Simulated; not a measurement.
# A free layer of NiO2, part 3 of 4

Aim: for NiO2, relax the free sheet, then compute the sheet's bands, levels and charges.

DFT PBE+D3(BJ), scalar-relativistic, plane waves, PAW.

### 4 The relaxation

input.yaml reads:

```yaml
crystal:
  lattice:
    - [2.8109864626, 0.0, 0.0]
    - [-1.4054932313, 2.4343856863, 0.0]
    - [0.0, 0.0, 32.0]
  atoms:
    - { symbol: Ni, position: [0.0, 0.0, 0.5] }
    - { symbol: O, position: [0.3333333333, 0.6666666667, 0.5295511837] }
    - { symbol: O, position: [0.6666666667, 0.3333333333, 0.4704488163] }
  periodic: [true, true, false]
basis:
  ecutwfc: 420
kpoints:
  mp_grid: { grid: [12, 12, 1] }
hamiltonian:
  xc: pbe
  dispersion: d3bj
scf:
  occupations: { method: gaussian, width: 0.02 }
output:
  forces: true
  stress: true
  eigenvalues: true
  write_density: true
  write_potential: true
  elf: true
  volumetric_format: npy
relax:
  adjacent_minimum: "off"
  f_tol: 0.005
  max_steps: 80
  cell: { stress_2d_tol: 0.02 }
```

The run is started by

```console
$ dft run input.yaml --threads 2 --pin off --max-ram 5120MiB --backend cpu --events-out ev --progress --plain --runs-dir out
```

Output:

```text
Warning: RAYON_NUM_THREADS=2 ignored (pool sized by the plan → 2); use --threads N
Engine: dft, x86_64-unknown-linux-gnu
Pseudopotentials: kind: paw
Pseudopotential: Ni, paw, valence charge 18, recommended cutoff 420 eV (normal), Ni.paw
Pseudopotential: O, paw, valence charge 6, recommended cutoff 420 eV (normal), O.paw
Functional definition: PBE
  parameter kappa = 0.804
  parameter beta = 0.06672455060314922
  exchange = pbe_x(kappa = kappa, mu = beta*pi^2/3)
  correlation = pbe_c(beta = beta)
Crystal: 3 atoms, lattice volume = 218.977 Å³
Basis set: ecut = 420 eV, 4319 PW (Γ), exchange–correlation on 40×40×432 points (8 copies of the dense FFT grid, shifted against one another)
Bands: 19, of which v1, the nominal top of the filled ones, is band 15 counted from 1 (14 counted from 0)
Symmetry: 12 space group operations
Space group: P-3m1 (ITA 164), of the structure as read, at distance tolerance 6.0e-5 Å
k-points: 19 of 144
Non-local potential: Ni, projectors of the file, l = 0: 3, l = 1: 2, l = 2: 3, l = 3: 1
Non-local potential: O, projectors of the file, l = 0: 2, l = 1: 2, l = 2: 1
PAW form: soft (Blöchl's): semilocal exchange-correlation on the pseudo side does not see the compensation charge
PAW one-centre angular grid: Ni, 590 points (default); XC on 64 Gauss nodes
PAW one-centre angular grid: O, 110 points (default); XC on 64 Gauss nodes
Initial density: superposition of atomic densities (neutral atoms: chi_scale 0, normalization atom), corrected by the library's trained network
Initial wavefunctions: pseudopotential atomic-orbital guess
Functional: x = pbe(κ = 0.804, μ = 0.2195149727645171), c = pbe(β = 0.06672455060314922)
SCF iter   1: F=—  HF=-6972.076757 eV  |F-HF|=—  |Δ(HF+E_count)|=         —  Δρ=4.43e-3  dr2=2.26e-2  ethr=1.77e-3  ⟨swp⟩=11.7  Hψ=2730  notcnv=0
preconditioner: auto → Resta (q_TF=auto, 1.959 Å⁻¹)  ε∞=2.0  [insulator: Δε(μ)=1.362 eV  Ē_g=11.845 eV  σ=0.020 eV  W_gap=1.00  n_scr=18 (ndim 8)  ℏωp=11.8 eV  f_vac=0.849  D(μ)=0.00/eV (n_scr^D=0)  ε∞_Penn≈2.0  vacuum switching on, ρ_ref=1.0e-2 e/Å³]
SCF iter   2: F=—  HF=-6972.083632 eV  |F-HF|=—  |Δ(HF+E_count)|=   6.87e-3  Δρ=8.03e-3  dr2=1.03e-1  ethr=7.53e-5  ⟨swp⟩=5.3  Hψ=1210  notcnv=0
SCF iter   3: F=—  HF=-6972.074259 eV  |F-HF|=—  |Δ(HF+E_count)|=   9.37e-3  Δρ=3.26e-3  dr2=1.62e-2  ethr=7.53e-5  ⟨swp⟩=3.5  Hψ=798  notcnv=0
SCF iter   4: F=—  HF=-6972.072694 eV  |F-HF|=—  |Δ(HF+E_count)|=   1.56e-3  Δρ=7.85e-4  dr2=7.97e-4  ethr=5.41e-5  ⟨swp⟩=3.3  Hψ=652  notcnv=0
SCF iter   5: F=—  HF=-6972.072724 eV  |F-HF|=—  |Δ(HF+E_count)|=   2.97e-5  Δρ=9.95e-5  dr2=1.18e-5  ethr=2.66e-6  ⟨swp⟩=5.5  Hψ=891  notcnv=0
SCF iter   6: F=—  HF=-6972.072786 eV  |F-HF|=—  |Δ(HF+E_count)|=   6.22e-5  Δρ=3.24e-5  dr2=1.23e-6  ethr=3.95e-8  ⟨swp⟩=3.4  Hψ=933  notcnv=0
SCF iter   7: F=—  HF=-6972.072787 eV  |F-HF|=—  |Δ(HF+E_count)|=   1.22e-6  Δρ=2.64e-5  dr2=1.08e-6  ethr=4.12e-9  ⟨swp⟩=3.4  Hψ=855  notcnv=0
SCF iter   8: F=—  HF=-6972.072787 eV  |F-HF|=—  |Δ(HF+E_count)|=   8.68e-8  Δρ=1.38e-5  dr2=2.79e-7  ethr=3.60e-9  ⟨swp⟩=1.1  Hψ=383  notcnv=0
SCF iter   9: F=-6972.072787 eV  HF=-6972.072787 eV  |F-HF|=3.29e-10  |Δ(HF+E_count)|=   1.94e-8  Δρ=8.58e-7  dr2=9.30e-10  ethr=3.33e-10  ⟨swp⟩=19.7  Hψ=3759  notcnv=0
SCF 1 converged in 9 iterations: F = -6972.072787 eV  dr2 = 9.30e-10
relax step   1: F+E_penalty+E_count = -6972.07278705 eV  Δ(F+E_penalty+E_count) = +0.000e0 eV  max|allowed force component| = 5.040e-4 eV/Å  Δτ_max = 0.0000 Å  P = +0.001 N/m  Ω = 218.977 Å³  fix = [c, alpha, beta]  reactions: c +0.000 N/m  (9 SCF iters, dr2 threshold 1.00e-7 eV, accepted)
Initial density: handed on by an earlier stage of this run
Initial wavefunctions: pseudopotential atomic-orbital guess (no wavefunctions were taken with the density)
iter 1 solved again at ethr=1.06e-7 eV; its pass at ethr=3.10e-3 eV (dr2=3.17e-5 eV) is discarded
SCF iter   1: F=—  HF=-6972.072725 eV  |F-HF|=—  |Δ(HF+E_count)|=         —  Δρ=1.47e-6  dr2=2.78e-9  ethr=1.06e-7  ⟨swp⟩=5.9  Hψ=4528  notcnv=0
eigensolver tolerance schedule: the retry pair's looser diagonalisation over-reported the residual by 11398.82 of it (diagonalisation noise at 0.64 of the residual, at the tolerance the schedule requests for it); recorded, not acted on — ethr = c·dr2/N_el stays at c = 1.0e-1
preconditioner: auto → Resta (q_TF=auto, 1.959 Å⁻¹)  ε∞=2.0  [insulator: Δε(μ)=1.319 eV  Ē_g=11.853 eV  σ=0.020 eV  W_gap=1.00  n_scr=18 (ndim 8)  ℏωp=11.8 eV  f_vac=0.848  D(μ)=0.00/eV (n_scr^D=0)  ε∞_Penn≈2.0  vacuum switching on, ρ_ref=1.0e-2 e/Å³]
SCF iter   2: F=—  HF=-6972.072787 eV  |F-HF|=—  |Δ(HF+E_count)|=   6.25e-5  Δρ=2.91e-6  dr2=1.42e-8  ethr=9.27e-12  ⟨swp⟩=6.1  Hψ=1495  notcnv=0
SCF iter   3: F=—  HF=-6972.072787 eV  |F-HF|=—  |Δ(HF+E_count)|=   1.27e-9  Δρ=9.71e-7  dr2=1.09e-9  ethr=9.27e-12  ⟨swp⟩=2.9  Hψ=710  notcnv=0
SCF iter   4: F=—  HF=-6972.072787 eV  |F-HF|=—  |Δ(HF+E_count)|=  1.62e-10  Δρ=4.49e-7  dr2=2.45e-10  ethr=3.64e-12  ⟨swp⟩=2.5  Hψ=508  notcnv=0
SCF iter   5: F=—  HF=-6972.072787 eV  |F-HF|=—  |Δ(HF+E_count)|=  1.46e-11  Δρ=1.15e-7  dr2=1.91e-11  ethr=1.00e-12  ⟨swp⟩=3.2  Hψ=801  notcnv=0
SCF iter   6: F=—  HF=-6972.072787 eV  |F-HF|=—  |Δ(HF+E_count)|=  6.09e-11  Δρ=5.72e-8  dr2=4.51e-12  ethr=1.00e-12  ⟨swp⟩=1.3  Hψ=369  notcnv=0
SCF iter   7: F=-6972.072787 eV  HF=-6972.072787 eV  |F-HF|=1.36e-11  |Δ(HF+E_count)|=  9.09e-13  Δρ=1.57e-8  dr2=2.05e-13  ethr=1.00e-12  ⟨swp⟩=11.5  Hψ=2353  notcnv=0
SCF 2 converged in 7 iterations: F = -6972.072787 eV  dr2 = 2.05e-13
relax step   2: F+E_penalty+E_count = -6972.07278705 eV  Δ(F+E_penalty+E_count) = -4.102e-10 eV  max|allowed force component| = 4.824e-4 eV/Å  Δτ_max = 0.0000 Å  P = +0.001 N/m  Ω = 218.977 Å³  fix = [c, alpha, beta]  reactions: c +0.000 N/m  stress off target by 1.34e-3 N/m on what of the cell is left free  SCF on the basis re-selected at this cell (its energy is not comparable with the rows above)  (7 SCF iters)
basis re-selected at this cell: Δ(F+E_penalty+E_count) = -4.102e-10 eV, ΔP = -0.000 N/m vs the last step (what re-selecting the basis moved, of the pressure what is left beyond the Pulay correction that the steps carried, after the strain that the cell walked since its last selection, with what the two solves' SCF thresholds leave and, on support functions, any second-order correction that the steps lacked; it is no measure of the basis error at this ecutwfc). This SCF's stress stands 1.34e-3 N/m from its target on what of the cell is left free (relax.cell.stress_2d_tol is 2.00e-2 N/m) and its largest allowed force component is 4.82e-4 eV/Å (relax.f_tol is 5.00e-3 eV/Å): within both
WARN: The output density's exchange-correlation potential varies sharply where the density is thin. Do not read a vacuum level from v_tot or v_xc, or from such a field of the output density. On a cell that repeats whose density bears no net charge and no dipole along the vacuum's axis use v_es (v_loc + v_h of the components); under efield.dipole_correction with no amplitude use v_es + v_field, which holds any external_charges[].barrier, or the levels of the report's work_function block, which leave it out; under a non-zero efield.amplitude the vacuum is tilted and has no level; on a cell that repeats and bears such a dipole with no correction it is tilted too, and efield.dipole_correction with no amplitude gives each side of its ramp a level where efield: is served; in a cell that repeats whose density bears a net charge (total_charge, or a fill off its count) it is curved and has none; of a slab under crystal.periodic whose density bears no net charge use v_es, which has a level on each side, short of where the two are joined; of another it falls or rises all the way out and has none; of a slab beside external_charges read slab_vacuum_level instead, which it has where they leave it neutral. The grid or the basis barely resolves most such structure, and the values can differ between equally converged runs; as a rule a tighter scf.convergence.dr2_threshold does not remove it. Where the density itself ripples (under the LDA too) a higher basis.ecutwfc lessens it. The files hold the spikes' plane waves up to the density's cutoff. Files: v_tot_of_output_density and the like, and their columns of v_z.tsv (output.write_potential); v_xc_of_output_density and the like, and their columns of v_comp_z.tsv (output.write_potential_components). Measured: with its Gaussian average of σ = 0.25 Å subtracted twice, the exchange-correlation potential is over 0.1 eV at 20 of the grid points where the equally averaged density (valence and model cores) is under 1e-3 e/Å³, and 0.221 eV at the most among them, at an averaged density of 1.4e-6 e/Å³. The input density's (outcome.potential() and, of a run that writes arrays, v_tot and v_xc) is over 0.1 eV, so measured, at 20 points of its own thin density, 0.223 eV at the most. See output.write_potential in the manual, Limitations
SCF converged after 7 iterations
Free energy (F): -6972.072787 eV
Harris-Foulkes:  -6972.072787 eV  (|F-HF|=1.36e-11)
Internal energy: -6972.072787 eV  (E = F + TS)
E sigma→0 (E₀):  -6972.072787 eV
Fermi energy:    -7.454037 eV
--- Per-component energies (eV) ---
  E_band       = -959.125782
  E_kinetic    = 623.114630
  E_local      = -89812.770288  (includes V_loc(G=0)·N_el)
  E_nonlocal   = 722.027274
  E_hartree    = 44189.800346
  E_xc         = -230.859861
  E_vxc        = -295.651114  (∫ρ·V_xc dr)
  E_paw        = -1934.113969  (= ΣΔE_a)
  E_vpaw       = -575.451795  (= ΣTr[D̂ρ^β])
  E_aug_tail   = 0.004815  (compensation charges beyond the density's cutoff)
  E_ewald      = 39471.036480
  E_disp       = -0.312214  (pairwise vdW)
  E_smearing   = -0.000000  (= −TS)
  E_closure    = 0.000000  (closes the sum)
  Σ components = -6972.072787   (vs F -6972.072787, Δ=0.00e0)
--- Forces (eV/Å), atoms counted from 1 ---
  atom   1  Ni     0.00000000     0.00000000     0.00000000
  atom   2  O     -0.00000000     0.00000000     0.00048241
  atom   3  O     -0.00000000    -0.00000000    -0.00048241
  max |Σ_I F_I| component: 1.39e-17 eV/Å
--- 2D stress c σ (N/m, compression-positive) ---
        0.001345      -0.000000       0.000000
        0.000000       0.001345       0.000000
        0.000000       0.000000       0.000000
  P = ½ c Tr σ = 0.0013 N/m
--- Band table (eV; the first three rows and the last of 19) ---
  k-point 0: bands = ["-112.1262", "-72.5585", "-72.5585", "-72.2813", "-27.4186", "-25.1406", "-13.3531", "-13.3531", "-13.2979", "-10.0337", "-10.0337", "-9.3079", "-9.0036", "-9.0036", "-8.1973", "-5.6963", "-5.6963", "-0.8263", "-0.3460"]
  k-point 1: bands = ["-112.1260", "-72.5617", "-72.5593", "-72.2809", "-27.3296", "-25.1439", "-13.4093", "-13.2965", "-13.2051", "-10.3193", "-10.2241", "-9.1899", "-9.1101", "-8.8712", "-8.1300", "-5.9258", "-5.7481", "-0.5970", "-0.1778"]
  k-point 2: bands = ["-112.1252", "-72.5705", "-72.5614", "-72.2796", "-27.0760", "-25.1564", "-13.5210", "-13.1409", "-12.9494", "-11.0825", "-10.5709", "-9.3228", "-8.8117", "-8.7129", "-8.1321", "-6.4474", "-5.8539", "0.0229", "0.3175"]
  k-point 18: bands = ["-112.1214", "-72.5919", "-72.5919", "-72.2736", "-25.4394", "-25.4394", "-13.4426", "-13.4426", "-12.9265", "-11.2930", "-11.2930", "-10.7109", "-9.7242", "-8.7180", "-8.7180", "-6.4414", "-6.4414", "6.3670", "6.3805"]
--- Relaxed structure (1 steps of the walk, 1 accepted, 1 SCFs on fresh bases) ---
  F+E_penalty+E_count = -6972.07278705 eV   max|allowed force component| = 4.824e-4 eV/Å   (the final SCF, on the basis selected at the relaxed cell)
  cell:  # Å, volume = 218.9768 Å³
    - [2.8109864625966767, 0.0, 0.0]
    - [-1.4054932312983384, 2.434385686302878, 0.0]
    - [0.0, 0.0, 32.0]
  atoms:
    - { symbol: Ni, position: [0.0, 0.0, 0.5] }
    - { symbol: O, position: [0.3333333333333333, 0.6666666666666666, 0.5295511837] }
    - { symbol: O, position: [0.6666666666666665, 0.3333333333333333, 0.4704488163] }
```

Wall time 6.9 s (2 threads of Intel Xeon Platinum 8488C (Sapphire Rapids), shared host); peak memory 0.52 GiB.

Relaxation path:

```
step  energy from step 1 (eV/cell)  largest force component (eV/Å)
   1                        0.0000                          0.0005
   2                        0.0000                          0.0005
```

Step 1 is the start. Step 2 repeats the geometry before it on a plane-wave basis chosen anew for that cell, so its energy need not be comparable with the rows above.

Read from this run: gap on the mesh 1.32 eV; ionisation potential 8.11 eV; electron affinity 6.79 eV.

Plane-averaged electrostatic potential energy of an electron across the slab, counted from the valence-band top:

z (Å), V (eV) and a bar:
```
     9.19       8.11 ##############################
     9.48       8.11 ##############################
     9.78       8.11 ##############################
    10.07       8.11 ##############################
    10.37       8.11 ##############################
    10.67       8.11 ##############################
    10.96       8.11 ##############################
    11.26       8.11 ##############################
    11.56       8.11 ##############################
    11.85       8.11 ##############################
    12.15       8.11 ##############################
    12.44       8.11 ##############################
    12.74       8.11 ##############################
    13.04       8.10 ##############################
    13.33       8.06 ##############################
    13.63       7.97 ##############################
    13.93       7.69 #############################
    14.22       6.85 ############################
    14.52       3.12 ########################
    14.81      -2.92 ################
    15.11      -7.18 ###########
    15.41     -10.70 #######
    15.70     -13.90 ###
    16.00     -16.11 
    16.30     -13.90 ###
    16.59     -10.70 #######
    16.89      -7.18 ###########
    17.19      -2.92 ################
    17.48       3.12 ########################
    17.78       6.85 ############################
    18.07       7.69 #############################
    18.37       7.97 ##############################
    18.67       8.06 ##############################
    18.96       8.10 ##############################
    19.26       8.11 ##############################
    19.56       8.11 ##############################
    19.85       8.11 ##############################
    20.15       8.11 ##############################
    20.44       8.11 ##############################
    20.74       8.11 ##############################
    21.04       8.11 ##############################
    21.33       8.11 ##############################
    21.63       8.11 ##############################
    21.93       8.11 ##############################
    22.22       8.11 ##############################
    22.52       8.11 ##############################
    22.81       8.11 ##############################
```

Density in a lattice plane of the grid's cell (edges 2.81 and 32.00 Å, at 0.000 of the third edge), which holds Ni.

Ten even steps from ' ' (0.00 e/Å³) to '@' (60.22 e/Å³):
```
            
            
            
            
            
            
            
            
            
@@..      ..
            
            
            
            
            
            
            
            
            
            
```
Columns run along the first of these edges and rows up along the second, over one cell in 6 and 20 even steps from the bottom left corner. Atoms in the plane (fractional): Ni at (0.00, 0.50).

ELF in the same plane.

Ten even steps from ' ' (0.00) to '@' (0.73):
```
            
            
            
            
            
            
            
            
    ==##==  
@@++......++
    ==##==  
            
            
            
            
            
            
            
            
            
```
Columns run along the first of these edges and rows up along the second, over one cell in 6 and 20 even steps from the bottom left corner. Atoms in the plane (fractional): Ni at (0.00, 0.50).

Both are smooth fields of the valence electrons: close to the nuclei they are not physical.

Maxima of ELF outside the ion cores: 0.89 beside O, off the lines to its neighbours, 0.7 Å from O; 0.83 on the O–Ni line, 0.7 Å from O.

### 5 Changed: ecutrho_ratio 12, n_extra_bands 16

Changes to input.yaml since step 4:

```diff
@@ -12,2 +12,3 @@
   ecutwfc: 420
+  ecutrho_ratio: 12
 kpoints:
@@ -19,14 +20,6 @@
   occupations: { method: gaussian, width: 0.02 }
+  n_extra_bands: 16
 output:
   forces: true
+  eigenvalues: true
   stress: true
-  eigenvalues: true
-  write_density: true
-  write_potential: true
-  elf: true
-  volumetric_format: npy
-relax:
-  adjacent_minimum: "off"
-  f_tol: 0.005
-  max_steps: 80
-  cell: { stress_2d_tol: 0.02 }
```

The run is started by

```console
$ dft run input.yaml --threads 2 --pin off --max-ram 5120MiB --backend cpu --events-out ev --progress --plain --runs-dir out
```

Output, shortened:

```text
Warning: RAYON_NUM_THREADS=2 ignored (pool sized by the plan → 2); use --threads N
scf.n_extra_bands = 16 over 15 filled bands (N_el = 30.0): the run solves 31 bands
[...]
[... 4 set-up lines as earlier in the session ...]
[...]
Crystal: 3 atoms, lattice volume = 218.977 Å³
[...]
--- Forces (eV/Å), atoms counted from 1 ---
  atom   1  Ni     0.00000000     0.00000000     0.00000000
  atom   2  O      0.00000000     0.00000000     0.00048993
  atom   3  O      0.00000000    -0.00000000    -0.00048993
[...]
--- 2D stress c σ (N/m, compression-positive) ---
        0.001412       0.000000       0.000000
        0.000000       0.001412       0.000000
        0.000000       0.000000       0.000000
  P = ½ c Tr σ = 0.0014 N/m
--- Band table (eV; the first three rows and the last of 19) ---
[...]
  ° read free of the cell's end (the report's vacuum.weakly_bound_levels)
```

Wall time 6 s (2 threads of Intel Xeon Platinum 8488C (Sapphire Rapids), shared host); peak memory 0.9 GiB.

| run | ending | energy change | gap (eV) | force (eV/Å) | cycles | time |
| --- | --- | --- | --- | --- | --- | --- |
| step 4 | converged | 0 | 1.32 | 0.00 | - | 6.9 s |
| variant | converged | 0.0 meV/atom | 1.32 | 0.00 | 8 | 6 s |

Changing the numerical grids and band count hardly moves the energy: 0.0 meV/atom.

(Continued in part 4 of 4.)
